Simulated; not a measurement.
# InAs (wurtzite): the structure under pressure, part 2 of 4

The task, for InAs (wurtzite): follow the structure under pressure; the runs are relaxing cell and atoms and phonons.

DFT PBE, scalar-relativistic, plane waves, PAW.

## (3) Cell and atoms relaxed at 4 GPa

It takes the final geometry of step 2.

File input.yaml:

```yaml
crystal:
  lattice:
    - [4.3651854157, 0.0, 0.0]
    - [-2.1825927078, 3.7803614622, 0.0]
    - [0.0, 0.0, 7.1716576476]
  atoms:
    - { symbol: In, position: [0.3333333333, 0.6666666667, 0.0002076844] }
    - { symbol: In, position: [0.6666666667, 0.3333333333, 0.5002076844] }
    - { symbol: As, position: [0.3333333333, 0.6666666667, 0.3747923156] }
    - { symbol: As, position: [0.6666666667, 0.3333333333, 0.8747923156] }
scf:
  occupations: { method: gaussian, width: 0.02 }
output:
  forces: true
  stress: true
  eigenvalues: true
hamiltonian:
  xc: pbe
basis:
  ecutwfc: 500
kpoints:
  mp_grid: { grid: [12, 12, 8] }
relax:
  f_tol: 0.001
  max_steps: 60
  cell: { stress_tol: 0.01, p_target: 4 }
```

The run is started by

```
$ dft run input.yaml --threads 2 --pin off --max-ram 6144MiB --backend cpu --events-out ev --progress --plain --runs-dir out
```

Standard output:

```text
Warning: RAYON_NUM_THREADS=2 ignored (pool sized by the plan → 2); use --threads N
Engine: dft, x86_64-unknown-linux-gnu
Pseudopotentials: kind: paw
Pseudopotential: In, paw, valence charge 13, recommended cutoff 420 eV (normal), In.paw
Pseudopotential: As, paw, valence charge 15, recommended cutoff 420 eV (normal), As.paw
Functional definition: PBE
  parameter kappa = 0.804
  parameter beta = 0.06672455060314922
  exchange = pbe_x(kappa = kappa, mu = beta*pi^2/3)
  correlation = pbe_c(beta = beta)
Crystal: 4 atoms, lattice volume = 118.347 Å³
Basis set: ecut = 500 eV, 2997 PW (Γ), exchange–correlation on 64×64×108 points (8 copies of the dense FFT grid, shifted against one another)
Bands: 34, of which v1, the nominal top of the filled ones, is band 28 counted from 1 (27 counted from 0)
Symmetry: 12 space group operations
Space group: P63mc (ITA 186), of the structure as read, at distance tolerance 4.9e-5 Å
k-points: 95 of 1152 (time reversal used)
Non-local potential: In, projectors of the file, l = 0: 2, l = 1: 2, l = 2: 2, l = 3: 2
Non-local potential: As, projectors of the file, l = 0: 2, l = 1: 2, l = 2: 3, l = 3: 1
PAW form: soft (Blöchl's): semilocal exchange-correlation on the pseudo side does not see the compensation charge
PAW one-centre angular grid: In, 590 points (default); XC on 64 Gauss nodes
PAW one-centre angular grid: As, 590 points (default); XC on 64 Gauss nodes
Initial density: superposition of atomic densities (neutral atoms: chi_scale 0, normalization atom), corrected by the library's trained network
Initial wavefunctions: pseudopotential atomic-orbital guess
Functional: x = pbe(κ = 0.804, μ = 0.2195149727645171), c = pbe(β = 0.06672455060314922)
SCF iter   1: F=—  HF=-20908.913926 eV  |F-HF|=—  |Δ(HF+E_count)|=         —  Δρ=2.20e-3  dr2=1.24e-2  ethr=1.77e-3  ⟨swp⟩=7.0  Hψ=13596  notcnv=0
preconditioner: auto → Resta (q_TF=auto, 2.408 Å⁻¹)  ε∞=3.2  [insulator: Δε(μ)=0.469 eV  Ē_g=13.743 eV  σ=0.020 eV  W_gap=0.50  n_scr=22 (ndim 8)  ℏωp=20.5 eV  f_vac=0.118  D(μ)=0.10/eV (n_scr^D=0)  ε∞_Penn≈3.2]
SCF iter   2: F=—  HF=-20908.908351 eV  |F-HF|=—  |Δ(HF+E_count)|=   5.58e-3  Δρ=1.04e-3  dr2=1.98e-3  ethr=2.22e-5  ⟨swp⟩=2.0  Hψ=6136  notcnv=0  defer=134
SCF iter   3: F=—  HF=-20908.908038 eV  |F-HF|=—  |Δ(HF+E_count)|=   3.13e-4  Δρ=3.19e-4  dr2=2.32e-4  ethr=3.54e-6  ⟨swp⟩=2.0  Hψ=5165  notcnv=0  defer=134
SCF iter   4: F=—  HF=-20908.908105 eV  |F-HF|=—  |Δ(HF+E_count)|=   6.69e-5  Δρ=1.57e-4  dr2=4.42e-5  ethr=4.15e-7  ⟨swp⟩=2.0  Hψ=3665  notcnv=0  defer=134
SCF iter   5: F=—  HF=-20908.908152 eV  |F-HF|=—  |Δ(HF+E_count)|=   4.70e-5  Δρ=3.82e-5  dr2=2.53e-6  ethr=7.89e-8  ⟨swp⟩=3.0  Hψ=5757  notcnv=0  defer=134
SCF iter   6: F=—  HF=-20908.908153 eV  |F-HF|=—  |Δ(HF+E_count)|=   1.77e-6  Δρ=2.49e-5  dr2=5.66e-7  ethr=4.51e-9  ⟨swp⟩=2.0  Hψ=5757  notcnv=0  defer=134
SCF iter   7: F=-20908.908154 eV  HF=-20908.908154 eV  |F-HF|=4.08e-9  |Δ(HF+E_count)|=   5.91e-7  Δρ=6.98e-6  dr2=4.75e-8  ethr=1.79e-10  ⟨swp⟩=7.2  Hψ=14733  notcnv=0
SCF 1 converged in 7 iterations: F = -20908.908154 eV  dr2 = 4.75e-8
relax step   1: F+E_penalty+E_count = -20908.90815390 eV  Δ(F+E_penalty+E_count) = +0.000e0 eV  max|allowed force component| = 7.825e-5 eV/Å  Δτ_max = 0.0000 Å  P = +0.004 GPa  Ω = 118.347 Å³  (7 SCF iters, dr2 threshold 1.00e-7 eV, accepted)
Crystal: 4 atoms, lattice volume = 104.189 Å³
Basis set: ecut = 500 eV, 2671 PW (Γ), exchange–correlation on 64×64×108 points (8 copies of the dense FFT grid, shifted against one another)
Initial density: handed on by an earlier stage of this run
Initial wavefunctions: those handed on with the density
iter 1 solved again at ethr=4.51e-5 eV; its pass at ethr=3.10e-3 eV (dr2=2.53e-2 eV) is discarded
SCF iter   1: F=—  HF=-20908.584693 eV  |F-HF|=—  |Δ(HF+E_count)|=         —  Δρ=4.16e-3  dr2=2.47e-2  ethr=4.51e-5  ⟨swp⟩=2.0  Hψ=17387  notcnv=0
preconditioner: auto → Resta (q_TF=auto, 2.460 Å⁻¹)  ε∞=3.3  [insulator: Δε(μ)=0.170 eV  Ē_g=14.244 eV  σ=0.020 eV  W_gap=1.00  n_scr=22 (ndim 8)  ℏωp=21.8 eV  f_vac=0.059  D(μ)=0.00/eV (n_scr^D=0)  ε∞_Penn≈3.3]
SCF iter   2: F=—  HF=-20908.581642 eV  |F-HF|=—  |Δ(HF+E_count)|=   3.05e-3  Δρ=2.37e-3  dr2=7.74e-3  ethr=4.41e-5  ⟨swp⟩=2.0  Hψ=3891  notcnv=0
SCF iter   3: F=—  HF=-20908.582142 eV  |F-HF|=—  |Δ(HF+E_count)|=   5.00e-4  Δρ=5.29e-4  dr2=5.02e-4  ethr=1.38e-5  ⟨swp⟩=3.0  Hψ=6420  notcnv=0
SCF iter   4: F=—  HF=-20908.582180 eV  |F-HF|=—  |Δ(HF+E_count)|=   3.79e-5  Δρ=2.76e-4  dr2=1.18e-4  ethr=8.96e-7  ⟨swp⟩=2.0  Hψ=5890  notcnv=0
SCF iter   5: F=—  HF=-20908.582326 eV  |F-HF|=—  |Δ(HF+E_count)|=   1.46e-4  Δρ=5.74e-5  dr2=4.53e-6  ethr=2.10e-7  ⟨swp⟩=2.0  Hψ=4023  notcnv=0
SCF iter   6: F=-20908.582338 eV  HF=-20908.582338 eV  |F-HF|=3.36e-7  |Δ(HF+E_count)|=   1.15e-5  Δρ=1.47e-5  dr2=2.84e-7  ethr=7.14e-10  ⟨swp⟩=4.8  Hψ=14298  notcnv=0
SCF 2 converged in 6 iterations: F = -20908.582338 eV  dr2 = 2.84e-7
relax step   2: F+E_penalty+E_count = -20908.58233811 eV  Δ(F+E_penalty+E_count) = +3.258e-1 eV  max|allowed force component| = 2.192e-3 eV/Å  Δτ_max = 0.0022 Å  P = +8.334 GPa  Ω = 104.189 Å³  energy of the carried Pulay correction = +7.190e-4 eV  (6 SCF iters, dr2 threshold 4.00e-7 eV, accepted)
Crystal: 4 atoms, lattice volume = 111.102 Å³
Basis set: ecut = 500 eV, 2803 PW (Γ), exchange–correlation on 64×64×108 points (8 copies of the dense FFT grid, shifted against one another)
iter 1 solved again at ethr=1.39e-5 eV; its pass at ethr=3.10e-3 eV (dr2=7.77e-3 eV) is discarded
SCF iter   1: F=—  HF=-20908.832958 eV  |F-HF|=—  |Δ(HF+E_count)|=         —  Δρ=2.15e-3  dr2=7.47e-3  ethr=1.39e-5  ⟨swp⟩=2.5  Hψ=17894  notcnv=0
preconditioner: auto → Resta (q_TF=auto, 2.434 Å⁻¹)  ε∞=3.3  [insulator: Δε(μ)=0.652 eV  Ē_g=13.981 eV  σ=0.020 eV  W_gap=0.50  n_scr=22 (ndim 8)  ℏωp=21.1 eV  f_vac=0.103  D(μ)=0.10/eV (n_scr^D=0)  ε∞_Penn≈3.3]
SCF iter   2: F=—  HF=-20908.832246 eV  |F-HF|=—  |Δ(HF+E_count)|=   7.11e-4  Δρ=1.23e-3  dr2=2.30e-3  ethr=1.33e-5  ⟨swp⟩=1.5  Hψ=3285  notcnv=0
SCF iter   3: F=—  HF=-20908.832629 eV  |F-HF|=—  |Δ(HF+E_count)|=   3.82e-4  Δρ=2.97e-4  dr2=1.86e-4  ethr=4.11e-6  ⟨swp⟩=2.6  Hψ=6420  notcnv=0
SCF iter   4: F=—  HF=-20908.832662 eV  |F-HF|=—  |Δ(HF+E_count)|=   3.39e-5  Δρ=1.48e-4  dr2=3.97e-5  ethr=3.31e-7  ⟨swp⟩=2.0  Hψ=5891  notcnv=0
SCF iter   5: F=—  HF=-20908.832722 eV  |F-HF|=—  |Δ(HF+E_count)|=   5.99e-5  Δρ=3.27e-5  dr2=1.56e-6  ethr=7.08e-8  ⟨swp⟩=2.0  Hψ=3991  notcnv=0
SCF iter   6: F=-20908.832727 eV  HF=-20908.832727 eV  |F-HF|=1.27e-7  |Δ(HF+E_count)|=   4.89e-6  Δρ=8.26e-6  dr2=7.09e-8  ethr=7.14e-10  ⟨swp⟩=7.0  Hψ=13947  notcnv=0
SCF 3 converged in 6 iterations: F = -20908.832727 eV  dr2 = 7.09e-8
relax step   3: F+E_penalty+E_count = -20908.83272737 eV  Δ(F+E_penalty+E_count) = -2.504e-1 eV  max|allowed force component| = 1.205e-3 eV/Å  Δτ_max = 0.0000 Å  P = +3.555 GPa  Ω = 111.102 Å³  energy of the carried Pulay correction = +3.568e-4 eV  (6 SCF iters, dr2 threshold 4.00e-7 eV, accepted)
Crystal: 4 atoms, lattice volume = 110.385 Å³
Basis set: ecut = 500 eV, 2779 PW (Γ), exchange–correlation on 64×64×108 points (8 copies of the dense FFT grid, shifted against one another)
iter 1 solved again at ethr=2.03e-7 eV; its pass at ethr=3.10e-3 eV (dr2=1.14e-4 eV) is discarded
SCF iter   1: F=—  HF=-20908.815929 eV  |F-HF|=—  |Δ(HF+E_count)|=         —  Δρ=2.14e-4  dr2=7.08e-5  ethr=2.03e-7  ⟨swp⟩=3.0  Hψ=16332  notcnv=0
preconditioner: auto → Resta (q_TF=auto, 2.437 Å⁻¹)  ε∞=3.3  [insulator: Δε(μ)=0.678 eV  Ē_g=14.003 eV  σ=0.020 eV  W_gap=0.50  n_scr=22 (ndim 8)  ℏωp=21.2 eV  f_vac=0.086  D(μ)=0.10/eV (n_scr^D=0)  ε∞_Penn≈3.3]
SCF iter   2: F=—  HF=-20908.815920 eV  |F-HF|=—  |Δ(HF+E_count)|=   8.48e-6  Δρ=1.21e-4  dr2=2.19e-5  ethr=1.26e-7  ⟨swp⟩=1.4  Hψ=3270  notcnv=0
SCF iter   3: F=—  HF=-20908.815922 eV  |F-HF|=—  |Δ(HF+E_count)|=   2.07e-6  Δρ=2.79e-5  dr2=1.52e-6  ethr=3.91e-8  ⟨swp⟩=2.5  Hψ=5879  notcnv=0
SCF iter   4: F=-20908.815923 eV  HF=-20908.815923 eV  |F-HF|=3.97e-7  |Δ(HF+E_count)|=   1.43e-7  Δρ=1.44e-5  dr2=3.50e-7  ethr=7.14e-10  ⟨swp⟩=6.4  Hψ=12771  notcnv=0
SCF 4 converged in 4 iterations: F = -20908.815923 eV  dr2 = 3.50e-7
relax step   4: F+E_penalty+E_count = -20908.81592301 eV  Δ(F+E_penalty+E_count) = +1.680e-2 eV  max|allowed force component| = 7.661e-4 eV/Å  Δτ_max = 0.0003 Å  P = +3.981 GPa  Ω = 110.385 Å³  energy of the carried Pulay correction = +3.934e-4 eV  (4 SCF iters, dr2 threshold 4.00e-7 eV, accepted)
Crystal: 4 atoms, lattice volume = 110.355 Å³
iter 1 solved again at ethr=1.31e-9 eV; its pass at ethr=3.10e-3 eV (dr2=7.31e-7 eV) is discarded
SCF iter   1: F=—  HF=-20908.815159 eV  |F-HF|=—  |Δ(HF+E_count)|=         —  Δρ=1.85e-5  dr2=6.28e-7  ethr=1.31e-9  ⟨swp⟩=2.1  Hψ=15359  notcnv=0
preconditioner: auto → Resta (q_TF=auto, 2.437 Å⁻¹)  ε∞=3.3  [insulator: Δε(μ)=0.678 eV  Ē_g=14.004 eV  σ=0.020 eV  W_gap=0.50  n_scr=22 (ndim 8)  ℏωp=21.2 eV  f_vac=0.087  D(μ)=0.10/eV (n_scr^D=0)  ε∞_Penn≈3.3]
SCF iter   2: F=—  HF=-20908.815159 eV  |F-HF|=—  |Δ(HF+E_count)|=   7.56e-8  Δρ=1.24e-5  dr2=3.20e-7  ethr=1.12e-9  ⟨swp⟩=1.6  Hψ=3311  notcnv=0
SCF iter   3: F=—  HF=-20908.815159 eV  |F-HF|=—  |Δ(HF+E_count)|=   3.94e-7  Δρ=1.89e-6  dr2=5.30e-9  ethr=5.72e-10  ⟨swp⟩=2.0  Hψ=3991  notcnv=0
SCF iter   4: F=—  HF=-20908.815159 eV  |F-HF|=—  |Δ(HF+E_count)|=   6.03e-9  Δρ=1.11e-6  dr2=1.22e-9  ethr=1.82e-12  ⟨swp⟩=5.0  Hψ=12173  notcnv=0
SCF iter   5: F=-20908.815159 eV  HF=-20908.815159 eV  |F-HF|=5.97e-10  |Δ(HF+E_count)|=   3.06e-9  Δρ=4.02e-7  dr2=1.96e-10  ethr=1.82e-12  ⟨swp⟩=4.3  Hψ=9740  notcnv=0
SCF 5 converged in 5 iterations: F = -20908.815159 eV  dr2 = 1.96e-10
relax step   5: F+E_penalty+E_count = -20908.81515935 eV  Δ(F+E_penalty+E_count) = +7.637e-4 eV  max|allowed force component| = 1.298e-4 eV/Å  Δτ_max = 0.0001 Å  P = +3.999 GPa  Ω = 110.355 Å³  energy of the carried Pulay correction = +3.949e-4 eV  (5 SCF iters, dr2 threshold 1.02e-9 eV, accepted)
Initial wavefunctions: pseudopotential atomic-orbital guess (no wavefunctions were taken with the density)
iter 1 solved again at ethr=2.42e-7 eV; its pass at ethr=3.10e-3 eV (dr2=1.36e-4 eV) is discarded
SCF iter   1: F=—  HF=-20908.814831 eV  |F-HF|=—  |Δ(HF+E_count)|=         —  Δρ=2.66e-5  dr2=7.98e-8  ethr=2.42e-7  ⟨swp⟩=2.7  Hψ=20747  notcnv=0
eigensolver tolerance schedule: the retry pair's looser diagonalisation over-reported the residual by 1699.51 of it (diagonalisation noise at 0.15 of the residual, at the tolerance the schedule requests for it); recorded, not acted on — ethr = c·dr2/N_el stays at c = 1.0e-1
SCF iter   2: F=—  HF=-20908.814829 eV  |F-HF|=—  |Δ(HF+E_count)|=   1.79e-6  Δρ=1.43e-5  dr2=2.65e-8  ethr=1.43e-10  ⟨swp⟩=2.7  Hψ=6322  notcnv=0
SCF iter   3: F=—  HF=-20908.814829 eV  |F-HF|=—  |Δ(HF+E_count)|=   2.05e-7  Δρ=1.15e-6  dr2=3.78e-10  ethr=4.74e-11  ⟨swp⟩=2.0  Hψ=4941  notcnv=0
SCF iter   4: F=—  HF=-20908.814829 eV  |F-HF|=—  |Δ(HF+E_count)|=  6.48e-10  Δρ=2.86e-7  dr2=7.05e-11  ethr=1.00e-12  ⟨swp⟩=2.0  Hψ=5891  notcnv=0
SCF iter   5: F=—  HF=-20908.814829 eV  |F-HF|=—  |Δ(HF+E_count)|=  3.64e-12  Δρ=9.40e-8  dr2=6.55e-12  ethr=1.00e-12  ⟨swp⟩=1.0  Hψ=3230  notcnv=0
SCF iter   6: F=-20908.814829 eV  HF=-20908.814829 eV  |F-HF|=0.00e0  |Δ(HF+E_count)|=  1.09e-11  Δρ=3.69e-8  dr2=1.31e-12  ethr=1.00e-12  ⟨swp⟩=5.8  Hψ=12475  notcnv=0
SCF 6 converged in 6 iterations: F = -20908.814829 eV  dr2 = 1.31e-12
relax step   6: F+E_penalty+E_count = -20908.81482928 eV  Δ(F+E_penalty+E_count) = +3.301e-4 eV  max|allowed force component| = 1.308e-4 eV/Å  Δτ_max = 0.0000 Å  P = +3.997 GPa  Ω = 110.355 Å³  stress off target by 3.95e-3 GPa  SCF on the basis re-selected at this cell (its energy is not comparable with the rows above)  (6 SCF iters)
basis re-selected at this cell: Δ(F+E_penalty+E_count) = +3.301e-4 eV, ΔP = -0.002 GPa vs the last step (what re-selecting the basis moved, of the pressure what is left beyond the Pulay correction that the steps carried, after the strain that the cell walked since its last selection, with what the two solves' SCF thresholds leave and, on support functions, any second-order correction that the steps lacked; it is no measure of the basis error at this ecutwfc). This SCF's stress stands 3.95e-3 GPa from its target on what of the cell is left free (relax.cell.stress_tol is 1.00e-2 GPa) and its largest allowed force component is 1.31e-4 eV/Å (relax.f_tol is 1.00e-3 eV/Å): within both
SCF converged after 6 iterations
Free energy (F): -20908.814829 eV
Harris-Foulkes:  -20908.814829 eV  (|F-HF|=0.00e0)
Internal energy: -20908.814810 eV  (E = F + TS)
E sigma→0 (E₀):  -20908.814819 eV
Entropy (-TS):   -0.000020 eV (-0.005 meV/atom)
Fermi energy:    7.927148 eV
--- Per-component energies (eV) ---
  E_band       = -622.137535
  E_kinetic    = 694.867765
  E_local      = -6559.044249  (includes V_loc(G=0)·N_el)
  E_nonlocal   = -606.585460
  E_hartree    = 3175.814458
  E_xc         = -589.517143
  E_vxc        = -357.852127  (∫ρ·V_xc dr)
  E_paw        = -11981.733910  (= ΣΔE_a)
  E_vpaw       = -145.152386  (= ΣTr[D̂ρ^β])
  E_aug_tail   = 0.000003  (compensation charges beyond the density's cutoff)
  E_ewald      = -5042.616275
  E_smearing   = -0.000020  (= −TS)
  E_closure    = 0.000000  (closes the sum)
  Σ components = -20908.814829   (vs F -20908.814829, Δ=0.00e0)
--- Forces (eV/Å), atoms counted from 1 ---
  atom   1  In    -0.00000000    -0.00000000    -0.00013080
  atom   2  In     0.00000000     0.00000000    -0.00013080
  atom   3  As     0.00000000    -0.00000000     0.00013077
  atom   4  As    -0.00000000     0.00000000     0.00013077
  max |Σ_I F_I| component: 5.76e-8 eV/Å
--- Stress (GPa, compression-positive) ---
        3.996048      -0.000000       0.000000
       -0.000000       3.996048      -0.000000
        0.000000      -0.000000       3.997630
  P = ⅓ Tr σ = 3.9966 GPa (39.966 kbar)
--- Band table (eV; the first three rows and the last of 95) ---
  k-point 0: bands = ["-27.0968", "-27.0967", "-27.0944", "-27.0944", "-27.0944", "-27.0944", "-27.0869", "-27.0869", "-27.0866", "-27.0866", "-6.6461", "-6.5210", "-6.5162", "-6.5162", "-6.4958", "-6.4958", "-6.4064", "-6.4064", "-6.3835", "-6.3835", "-4.0093", "-2.5366", "2.0936", "6.8726", "6.8726", "7.7205", "7.8483", "7.9271", "7.9271", "8.6676", "11.6874", "11.6874", "11.9843", "13.2635"]
  k-point 1: bands = ["-27.0968", "-27.0967", "-27.0944", "-27.0944", "-27.0944", "-27.0944", "-27.0869", "-27.0869", "-27.0866", "-27.0866", "-6.6416", "-6.5262", "-6.5156", "-6.5156", "-6.4967", "-6.4967", "-6.4054", "-6.4054", "-6.3843", "-6.3843", "-3.9686", "-2.6213", "2.2545", "6.8735", "6.9054", "6.9054", "7.8764", "7.8764", "8.6053", "8.7079", "11.7335", "11.7335", "11.9028", "13.1709"]
  k-point 2: bands = ["-27.0968", "-27.0967", "-27.0944", "-27.0944", "-27.0944", "-27.0944", "-27.0869", "-27.0869", "-27.0866", "-27.0866", "-6.6288", "-6.5406", "-6.5138", "-6.5138", "-6.4993", "-6.4993", "-6.4025", "-6.4025", "-6.3864", "-6.3864", "-3.8490", "-2.8402", "2.6997", "5.9408", "7.0011", "7.0011", "7.7384", "7.7384", "8.8263", "9.1859", "11.8666", "11.8666", "11.8748", "12.9355"]
  k-point 94: bands = ["-27.0965", "-27.0965", "-27.0944", "-27.0944", "-27.0944", "-27.0944", "-27.0866", "-27.0866", "-27.0866", "-27.0866", "-6.6728", "-6.6728", "-6.4702", "-6.4702", "-6.4664", "-6.4664", "-6.3995", "-6.3995", "-6.3975", "-6.3975", "-2.0930", "-2.0930", "2.1332", "2.1332", "4.6778", "4.6778", "6.4210", "6.4210", "10.0714", "10.0714", "12.4963", "12.4963", "13.4977", "13.4977"]
--- Relaxed structure (5 steps of the walk, 5 accepted, 1 SCFs on fresh bases) ---
  F+E_penalty+E_count = -20908.81482928 eV   max|allowed force component| = 1.308e-4 eV/Å   (the final SCF, on the basis selected at the relaxed cell)
  cell:  # Å, volume = 110.3545 Å³
    - [4.262845533666675, -2.8190713886887042e-11, 6.2785991105029e-34]
    - [-2.1314227668089236, 3.6917325245784687, -5.116545493346697e-34]
    - [1.0315246441799954e-33, -3.7509987061090736e-34, 7.0122973656944705]
  atoms:
    - { symbol: In, position: [0.3333333333333333, 0.6666666666666665, 0.00047972601117874313] }
    - { symbol: In, position: [0.6666666666666666, 0.3333333333333333, 0.5004797260111786] }
    - { symbol: As, position: [0.3333333333333333, 0.6666666666666665, 0.37452027398882115] }
    - { symbol: As, position: [0.6666666666666666, 0.3333333333333333, 0.874520273988821] }
```

It took 2.2 min on 2 threads of Intel Xeon Platinum 8259CL at 2.50GHz (Skylake/Cascade Lake), shared host; peak memory 0.71 GiB.

Step by step:

```
step  energy from step 1 (eV/cell)  largest force component (eV/Å)  pressure (GPa)  volume (Å³)
   1                        0.0000                          0.0001            0.00       118.35
   2                        0.3258                          0.0022            8.33       104.19
   3                        0.0754                          0.0012            3.56       111.10
   4                        0.0922                          0.0008            3.98       110.39
   5                        0.0930                          0.0001            4.00       110.35
   6                        0.0933                          0.0001            4.00       110.35
```

Step 1 is the start. Step 6 repeats the geometry before it on a plane-wave basis chosen anew for that cell, so its energy need not be comparable with the rows above.

«Before» is this run's own start.

|  | before | after | change |
| --- | --- | --- | --- |
| a (Å) | 4.365 | 4.263 | -2.3 % |
| b (Å) | 4.365 | 4.263 | -2.3 % |
| c (Å) | 7.172 | 7.012 | -2.2 % |
| volume (Å³/atom) | 29.59 | 27.59 | -6.8 % |
| shortest distance (Å) | 2.676 | 2.615 | -2.3 % |
| space group (0.01 Å) | P6_3mc | P6_3mc | same |

Forces and stress were held to the start's 12 operations: a distortion of lower symmetry was not tested.

(Part 2 of 4 ends here.)
